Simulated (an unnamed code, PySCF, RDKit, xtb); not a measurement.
# CH4CuSe+: a search for the lowest isomer, part 2 of 2

Given the formula CH4CuSe+ (charge +1) and nothing else, which arrangement of the atoms is the most stable in the gas at 400 K, and what are its properties?

xtb, the unnamed code and PySCF; isolated molecules. The steps go on from the part before.

## Step 11: Putting it together

Energies in kcal/mol from c705a; G adds the thermal terms to the CCSD(T)/def2-TZVP energy. The columns left of the relaxed level are at the tight-binding geometries.

| label | SMILES | spin | GFN2-xTB | HF/STO-3G | r2SCAN-D4/def2-SVP | B3LYP/6-31G* | HF/def2-TZVP | MP2/def2-TZVP | CCSD(T)/def2-TZVP | G | share at equilibrium | T1 |
| --- | --- | --- | --- | --- | --- | --- | --- | --- | --- | --- | --- | --- |
| c705a | C[SeH+][Cu] | singlet | 0.0 | 0.0 | 0.0 | 0.0 | 0.0 | 0.0 | 0.0 | 0.0 | 100.0 % | 0.018 |
| c380 | [CH2]1[CuH][SeH]1 ‡ | singlet | 22.4 | 43.4 | 42.4 | 19.3 | 86.1 | 41.2 | 49.6 | 47.7 | < 0.1 % | 0.018 |

‡ marks the bonded skeleton alone, with all bonds drawn single: no Lewis structure was assigned that passes a check against the bond lengths.

Lowest found: c705a, `C[SeH+][Cu]`, a singlet of point group C1. Bond lengths: C1–Se3 1.994 Å, Cu2–Se3 2.169 Å, C1–H4 1.088 Å, C1–H5 1.091 Å, C1–H6 1.090 Å, Se3–H7 1.486 Å. Angles: C1–Se3–Cu2 106.8°, C1–Se3–H7 95.2°, Cu2–Se3–H7 101.1°, Se3–C1–H4 110.8°, Se3–C1–H5 105.8°, Se3–C1–H6 106.6°, H4–C1–H5 111.6°, H4–C1–H6 111.4°, H5–C1–H6 110.4°.

```xyz
7

C     0.3110   -0.1216   -2.2311
Cu   -0.5852   -2.8901   -0.5821
Se    1.0848   -1.6973   -1.2847
H    -0.4599    0.3523   -1.6263
H     1.1467    0.5540   -2.4167
H    -0.0945   -0.4916   -3.1732
H     1.4409   -0.9502   -0.0503
```

## Step 12: Density, orbitals and dipole (PBE0/def2-TZVPD)

Contents of input.yaml:

```yaml
basis:
  gaussian:
    orbitals: def2-TZVPD
crystal:
  periodic: [false, false, false]
  atoms:
    - {symbol: C, position_ang: [0.311047, -0.121595, -2.231092]}
    - {symbol: Cu, position_ang: [-0.585204, -2.890149, -0.582122]}
    - {symbol: Se, position_ang: [1.084807, -1.697312, -1.284692]}
    - {symbol: H, position_ang: [-0.459948, 0.352288, -1.626326]}
    - {symbol: H, position_ang: [1.146663, 0.554039, -2.416713]}
    - {symbol: H, position_ang: [-0.094463, -0.491583, -3.173211]}
    - {symbol: H, position_ang: [1.440881, -0.950242, -0.050284]}
output: {forces: true, orbitals: {seedname: orbitals}}
hamiltonian:
  xc: {name: PBE0}
total_charge: 1
magnetization:
  spin_polarized: false
  initial_magnetization: 0
```

On the command line:

```sh
$ dft run input.yaml --threads 2 --pin off --max-ram 4350MiB --events-out events.jsonl --progress --plain --runs-dir runs
```

The program printed (excerpt; [...] marks lines left out):

```text
Warning: RAYON_NUM_THREADS=2 ignored (pool sized by the plan → 2); use --threads N
Functional definition: PBE0
  name "PBE0"
[...]
1379 factors; their error is unknown
[...]
mean field -111070.98655198 eV, -4081.7834691666 hartree, gradient 2.9e-5 eV, S^2 0.000000; 0 other end points of the search recorded, 0 dependent functions left out
[...]
reference -111070.98658734 eV, -4081.7834704659 hartree; 36, 36 occupied and 142, 142 virtual orbitals, 1379 factors
Total energy: -111070.98658734 eV, -4081.7834704659 hartree
Atom 0 at     0.311047    -0.121595    -2.231092 Å, force     0.065372    -0.222882     0.100338 eV/Å
Atom 1 at    -0.585204    -2.890149    -0.582122 Å, force    -1.207571    -0.790449     0.559821 eV/Å
Atom 2 at     1.084807    -1.697312    -1.284692 Å, force     1.186808     1.451000    -0.646541 eV/Å
Atom 3 at    -0.459948     0.352288    -1.626326 Å, force     0.081358    -0.093608    -0.011053 eV/Å
Atom 4 at     1.146663     0.554039    -2.416713 Å, force    -0.038890    -0.096053     0.037281 eV/Å
Atom 5 at    -0.094463    -0.491583    -3.173211 Å, force     0.048004    -0.023928     0.093850 eV/Å
Atom 6 at     1.440881    -0.950242    -0.050284 Å, force    -0.135081    -0.224080    -0.133696 eV/Å
Dipole moment:    -0.434761     0.033250     0.128408 e Å
```

Wall time 7.2 s (2 threads of Arm Neoverse V1, shared host).

## Step 13: Frequencies after a tight-binding relaxation (GFN2-xTB)

Contents of start.xyz:

```xyz
7
c705a
C      0.311047    -0.121595    -2.231092
Cu    -0.585204    -2.890149    -0.582122
Se     1.084807    -1.697312    -1.284692
H     -0.459948     0.352288    -1.626326
H      1.146663     0.554039    -2.416713
H     -0.094463    -0.491583    -3.173211
H      1.440881    -0.950242    -0.050284
```

On the command line:

```sh
$ xtb start.xyz --gfn 2 --ohess tight --chrg 1
```

The program printed (excerpt; [...] marks lines left out):

```text
* xtb version 6.7.1
[...]
          :  # basis functions                  28          :
[...]
          :  # electrons                        24          :
[...]
          :  Hamiltonian                  GFN2-xTB          :
[...]
          :  net charge                          1          :
          :  unpaired electrons                  0          :
[...]
   *** convergence criteria satisfied after 11 iterations ***
[...]
   *** GEOMETRY OPTIMIZATION CONVERGED AFTER 8 ITERATIONS ***
[...]
   *** convergence criteria satisfied after 3 iterations ***
[...]
         ::                     SUMMARY                     ::
         :::::::::::::::::::::::::::::::::::::::::::::::::::::
         :: total energy             -10.795220192707 Eh    ::
         :: gradient norm              0.000126763674 Eh/a0 ::
         :: HOMO-LUMO gap              5.069029438376 eV    ::
         ::.................................................::
         :: SCC energy               -10.859253581442 Eh    ::
         :: -> isotropic ES            0.094204667238 Eh    ::
         :: -> anisotropic ES         -0.006597151784 Eh    ::
         :: -> anisotropic XC         -0.000201915147 Eh    ::
         :: -> dispersion             -0.003171213027 Eh    ::
         :: repulsion energy           0.064033388735 Eh    ::
         :: add. restraining           0.000000000000 Eh    ::
         :: total charge               1.000000000000 e     ::
         :::::::::::::::::::::::::::::::::::::::::::::::::::::
[...]
        12        2.0000           -0.5830031             -15.8643 (HOMO)
        13                         -0.3967197             -10.7953 (LUMO)
[...]
     #   Z          covCN         q      C6AA      α(0)
     1   6          3.741    -0.129    23.049     6.850
     2  29          0.847     0.529   142.919    27.354
     3  34          2.738     0.081   233.060    26.601
     4   1          0.925     0.110     1.699     2.039
     5   1          0.925     0.134     1.502     1.917
     6   1          0.925     0.117     1.642     2.004
     7   1          0.924     0.158     1.336     1.808
[...]
          | TOTAL ENERGY              -10.795220192707 Eh   |
          | TOTAL ENTHALPY            -10.745203979424 Eh   |
          | TOTAL FREE ENERGY         -10.782279688120 Eh   |
          | GRADIENT NORM               0.000126755104 Eh/α |
[...]
```

## Step 14: Electronic excitations (TD-PBE0/def2-SVPD)

An in-house driver calls PySCF's response routines at TD-PBE0/def2-SVPD; it has no typed input.

The program printed:

```text
coarse grid: 29840 points
cycle   1  E = -4080.7282824992  dE = -4.095e-01  |g| = 1.864e+00  |ddm| = 3.547e+00
cycle   2  E = -4080.1120949273  dE =  6.162e-01  |g| = 2.363e+00  |ddm| = 5.154e+00
cycle   3  E = -4081.2046853278  dE = -1.093e+00  |g| = 2.199e-01  |ddm| = 3.854e+00
cycle   4  E = -4081.2116628504  dE = -6.978e-03  |g| = 1.223e-01  |ddm| = 4.032e-01
cycle   5  E = -4081.2142367476  dE = -2.574e-03  |g| = 1.378e-02  |ddm| = 1.696e-01
cycle   6  E = -4081.2142876511  dE = -5.090e-05  |g| = 4.289e-03  |ddm| = 2.594e-02
cycle   7  E = -4081.2142938332  dE = -6.182e-06  |g| = 2.673e-03  |ddm| = 8.507e-03
final grid: 58808 points
cycle   8  E = -4081.2142470092  dE =  2.487e-06  |g| = 5.209e-03  |ddm| = 9.752e-03
cycle   9  E = -4081.2142329162  dE =  1.409e-05  |g| = 1.134e-02  |ddm| = 1.559e-02
cycle  10  E = -4081.2142511229  dE = -1.821e-05  |g| = 5.128e-04  |ddm| = 1.066e-02
cycle  11  E = -4081.2142511994  dE = -7.652e-08  |g| = 9.910e-05  |ddm| = 6.178e-04
cycle  12  E = -4081.2142512024  dE = -2.970e-09  |g| = 3.925e-05  |ddm| = 2.352e-04
cycle  13  E = -4081.2142512031  dE = -6.812e-10  |g| = 5.672e-06  |ddm| = 1.068e-04
converged SCF energy = -4081.2142512031

Static polarisability (au): isotropic 51.116, principal 42.388 48.473 62.485

Singlet excitations
state   eV       nm        f      main configurations
  1   3.9886    310.8   0.04804   H->L 0.86, H-5->L 0.09
  2   4.3451    285.3   0.00614   H-1->L 0.87
  3   4.3947    282.1   0.00014   H-2->L 0.98
  4   4.3978    281.9   0.00022   H-3->L 0.97
  5   4.5318    273.6   0.00343   H-4->L 0.97
  6   5.4427    227.8   0.00820   H->L+1 0.98
  7   5.8022    213.7   0.04456   H-5->L 0.75, H->L 0.10
  8   6.2818    197.4   0.02304   H-1->L+1 0.86

Triplet excitations (Tamm-Dancoff, eV): 3.3484 3.9817 4.0711
```

The roots found:

| excited state | energy (eV) | strength |
| --- | --- | --- |
| 1 | 3.989 | 0.0480 |
| 2 | 4.345 | 0.0061 |
| 3 | 4.395 | 0.0001 |
| 4 | 4.398 | 0.0002 |
| 5 | 4.532 | 0.0034 |
| 6 | 5.443 | 0.0082 |
| 7 | 5.802 | 0.0446 |
| 8 | 6.282 | 0.0230 |

## Step 15: NMR shieldings (GIAO PBE0/pcSseg-1)

An in-house driver calls PySCF's response routines at GIAO PBE0/pcSseg-1; it has no typed input.

The program printed:

```text
coarse grid: 29840 points
cycle   1  E = -4079.9050426374  dE =  3.573e-01  |g| = 3.996e+00  |ddm| = 2.913e+00
cycle   2  E = -4075.8211664939  dE =  4.084e+00  |g| = 7.467e+00  |ddm| = 5.741e+00
cycle   3  E = -4081.1995038705  dE = -5.378e+00  |g| = 1.150e+00  |ddm| = 4.827e+00
cycle   4  E = -4081.2551527937  dE = -5.565e-02  |g| = 5.144e-01  |ddm| = 8.786e-01
cycle   5  E = -4081.3290995303  dE = -7.395e-02  |g| = 7.666e-02  |ddm| = 5.220e-01
cycle   6  E = -4081.3299296317  dE = -8.301e-04  |g| = 4.659e-02  |ddm| = 9.160e-02
cycle   7  E = -4081.3303286217  dE = -3.990e-04  |g| = 1.273e-02  |ddm| = 4.400e-02
cycle   8  E = -4081.3303585422  dE = -2.992e-05  |g| = 2.003e-03  |ddm| = 1.105e-02
cycle   9  E = -4081.3303598985  dE = -1.356e-06  |g| = 1.464e-03  |ddm| = 3.595e-03
final grid: 58808 points
cycle  10  E = -4081.3303059032  dE =  2.160e-07  |g| = 3.070e-03  |ddm| = 2.065e-03
cycle  11  E = -4081.3303022012  dE =  3.702e-06  |g| = 7.848e-03  |ddm| = 3.326e-03
cycle  12  E = -4081.3303066496  dE = -4.448e-06  |g| = 2.262e-04  |ddm| = 2.361e-03
cycle  13  E = -4081.3303066666  dE = -1.694e-08  |g| = 7.183e-05  |ddm| = 2.702e-04
cycle  14  E = -4081.3303066678  dE = -1.201e-09  |g| = 3.831e-05  |ddm| = 1.022e-04
cycle  15  E = -4081.3303066682  dE = -4.356e-10  |g| = 5.285e-06  |ddm| = 5.752e-05
converged SCF energy = -4081.3303066682

GIAO shielding tensors (ppm)
atom      isotropic    diamagn.    paramagn.     s11        s22        s33       span
  0 C      167.031     247.491     -80.459    150.013    158.170    192.912     42.899
  1 Cu    1729.882    2404.543    -674.661   1408.248   1457.167   2324.233    915.985
  2 Se    1956.955    2996.259   -1039.304   1765.848   1769.324   2335.694    569.846
  3 H       28.435      29.848      -1.412     21.622     26.213     37.472     15.850
  4 H       28.454      27.149       1.305     21.885     25.381     38.096     16.211
  5 H       28.894      26.147       2.747     23.149     25.737     37.796     14.647
  6 H       27.148      27.692      -0.543     18.192     21.251     42.002     23.810
```

Isotropic shieldings, averaged over atoms that the bond graph makes equivalent (absolute, not shifts; non-relativistic, which misses 10 ppm and more beside bromine and heavier atoms):

| atoms | shielding (ppm) |
| --- | --- |
| C1 | 167.0 |
| Cu2 | 1729.9 |
| Se3 | 1957.0 |
| H4, H5, H6 | 28.59 |
| H7 | 27.15 |

## Step 16: One electron fewer at the same geometry (PBE0/def2-TZVPD)

Contents of input.yaml:

```yaml
crystal:
  periodic: [false, false, false]
  atoms:
    - symbol: C
      position_ang: [0.311047, -0.121595, -2.231092]
    - symbol: Cu
      position_ang: [-0.585204, -2.890149, -0.582122]
    - symbol: Se
      position_ang: [1.084807, -1.697312, -1.284692]
    - symbol: H
      position_ang: [-0.459948, 0.352288, -1.626326]
    - symbol: H
      position_ang: [1.146663, 0.554039, -2.416713]
    - symbol: H
      position_ang: [-0.094463, -0.491583, -3.173211]
    - symbol: H
      position_ang: [1.440881, -0.950242, -0.050284]
basis:
  gaussian: {orbitals: def2-TZVPD}
total_charge: 2
hamiltonian: {xc: pbe0}
magnetization: {spin_polarized: true, initial_magnetization: 1}
```

On the command line:

```sh
$ dft run input.yaml --threads 2 --pin off --max-ram 4350MiB --events-out events.jsonl --progress --plain --runs-dir runs
```

The program printed:

```text
Warning: RAYON_NUM_THREADS=2 ignored (pool sized by the plan → 2); use --threads N
Functional definition: PBE0
  name "PBE0"
  parameter a = 0.25
  parameter kappa = 0.804
  parameter beta = 0.06672455060314922
  exchange = (1 - a)*pbe_x(kappa = kappa, mu = beta*pi^2/3) + a*exact_x
  correlation = pbe_c(beta = beta)
1379 factors; their error is unknown
mean field evaluation 1: about -111014.2625 eV, gradient 1.5e2 eV
mean field evaluation 2: about -109994.6542 eV, gradient 4.3e2 eV
mean field evaluation 4: about -111039.1573 eV, gradient 7.8e1 eV
mean field evaluation 8: about -111055.4656 eV, gradient 2.8e0 eV
mean field evaluation 16: about -111055.8837 eV, gradient 4.2e-2 eV
mean field evaluation 32: about -111055.8838 eV, gradient 6.5e-6 eV
mean field -111055.88377546 eV, -4081.2284523663 hartree, gradient 6.5e-6 eV, S^2 0.755627; 4 other end points of the search recorded, 0 dependent functions left out
reference -111055.88381728 eV, -4081.2284539032 hartree; 36, 35 occupied and 142, 143 virtual orbitals, 1379 factors
Total energy: -111055.88381728 eV, -4081.2284539032 hartree
```

Wall time 17 s (2 threads of Arm Neoverse V1, shared host); peak memory 0.66 GiB.

Difference from the parent: 15.10 eV.

## Step 17: One electron more at the same geometry (PBE0/def2-TZVPD)

Edit input.yaml of step 16 so:

```diff
@@ -19,4 +19,4 @@
   gaussian: {orbitals: def2-TZVPD}
-total_charge: 2
+magnetization: {spin_polarized: true, initial_magnetization: 1}
 hamiltonian: {xc: pbe0}
-magnetization: {spin_polarized: true, initial_magnetization: 1}
+scf: {lower_state_search: "off"}
```

On the command line:

```sh
$ dft run input.yaml --threads 2 --pin off --max-ram 4350MiB --events-out events.jsonl --progress --plain --runs-dir runs
```

The program printed (excerpt; [...] marks lines left out):

```text
Warning: RAYON_NUM_THREADS=2 ignored (pool sized by the plan → 2); use --threads N
Functional definition: PBE0
  name "PBE0"
[...]
1379 factors; their error is unknown
[...]
mean field -111076.48287451 eV, -4081.9854552939 hartree, gradient 3.0e-6 eV, S^2 0.752578; 0 other end points of the search recorded, 0 dependent functions left out
reference -111076.48291781 eV, -4081.9854568853 hartree; 37, 36 occupied and 141, 142 virtual orbitals, 1379 factors
Total energy: -111076.48291781 eV, -4081.9854568853 hartree
Checks for a lower state left out: stability, starts, cluster_reference, orbital_swaps, neighbouring_geometries, increment
```

It took 6.9 s on 2 threads of Arm Neoverse V1, shared host; peak memory 0.59 GiB.

Parent less the species with the added electron: 5.50 eV.

## Step 18: The triplet at the same geometry (PBE0/def2-TZVPD)

Edit input.yaml of step 17 so:

```diff
@@ -19,4 +19,4 @@
   gaussian: {orbitals: def2-TZVPD}
-magnetization: {spin_polarized: true, initial_magnetization: 1}
-hamiltonian: {xc: pbe0}
-scf: {lower_state_search: "off"}
+magnetization: {spin_polarized: true, initial_magnetization: 2}
+total_charge: 1
+hamiltonian: {xc: {name: PBE0}}
```

On the command line:

```sh
$ dft run input.yaml --threads 2 --pin off --max-ram 4350MiB --events-out events.jsonl --progress --plain --runs-dir runs
```

The program printed:

```text
Warning: RAYON_NUM_THREADS=2 ignored (pool sized by the plan → 2); use --threads N
Functional definition: PBE0
  name "PBE0"
  parameter a = 0.25
  parameter kappa = 0.804
  parameter beta = 0.06672455060314922
  exchange = (1 - a)*pbe_x(kappa = kappa, mu = beta*pi^2/3) + a*exact_x
  correlation = pbe_c(beta = beta)
1379 factors; their error is unknown
mean field evaluation 1: about -111041.7010 eV, gradient 1.1e2 eV
mean field evaluation 2: about -110030.2818 eV, gradient 4.0e2 eV
mean field evaluation 4: about -111056.3811 eV, gradient 6.0e1 eV
mean field evaluation 8: about -111067.1986 eV, gradient 4.8e0 eV
mean field evaluation 16: about -111067.6500 eV, gradient 3.3e-2 eV
mean field evaluation 32: about -111067.6503 eV, gradient 2.1e-4 eV
mean field -111067.65028237 eV, -4081.6608635198 hartree, gradient 3.5e-5 eV, S^2 2.004002; 6 other end points of the search recorded, 0 dependent functions left out
reference -111067.65032245 eV, -4081.6608649926 hartree; 37, 35 occupied and 141, 143 virtual orbitals, 1379 factors
Total energy: -111067.65032245 eV, -4081.6608649926 hartree
```

Run time: 38 s. Hardware: 2 threads of Arm Neoverse V1, shared host; peak memory 1 GiB.

It lies 3.34 eV above the singlet.

## Step 19: Results

This closing draws on all 2 parts.

| quantity | value |
| --- | --- |
| lowest structure found | C[SeH+][Cu], singlet, C1 |
| next finalist | [CH2]1[CuH][SeH]1 ‡, singlet, 47.7 kcal/mol higher in G |
| share at equilibrium, among the finalists | 100.0 % |
| funnel | 9 starts, 5 minima at GFN2-xTB, 7 screening runs, 3 relaxed, 2 ranked |
| harmonic wavenumbers, lowest and highest (B3LYP/6-31G*) | 122 and 3226 cm⁻¹ |
| rotational constants, same geometry | 0.3624, 0.078, 0.06603 cm⁻¹ |
| HOMO energy (PBE0/def2-TZVPD) | -12.85 eV |
| LUMO energy (PBE0/def2-TZVPD) | -7.27 eV |
| HOMO–LUMO gap (PBE0/def2-TZVPD) | 5.57 eV |
| lowest excitation (TD-PBE0/def2-SVPD) | 3.99 eV (f = 0.048) |
| lowest triplet excitation, same level, Tamm-Dancoff | 3.35 eV |
| vertical ionisation energy | 15.10 eV |
| vertical recombination energy (electron added) | 5.50 eV |
| vertical triplet less singlet | +3.34 eV |

The search ends on `C[SeH+][Cu]`. Among the finalists first place is clear (47.7 kcal/mol); structures outside the list aren't covered. GFN2-xTB, HF/STO-3G, r2SCAN-D4/def2-SVP, B3LYP/6-31G*, HF/def2-TZVP and MP2/def2-TZVP already put its bonding pattern lowest among the structures in one piece. Lowest found is not proven lowest: the search is finite, and each finalist counts with one conformer. Patterns outside the rules of the enumeration were met only by chance.

‡ marks the bonded skeleton alone, with all bonds drawn single: no Lewis structure was assigned that passes a check against the bond lengths.
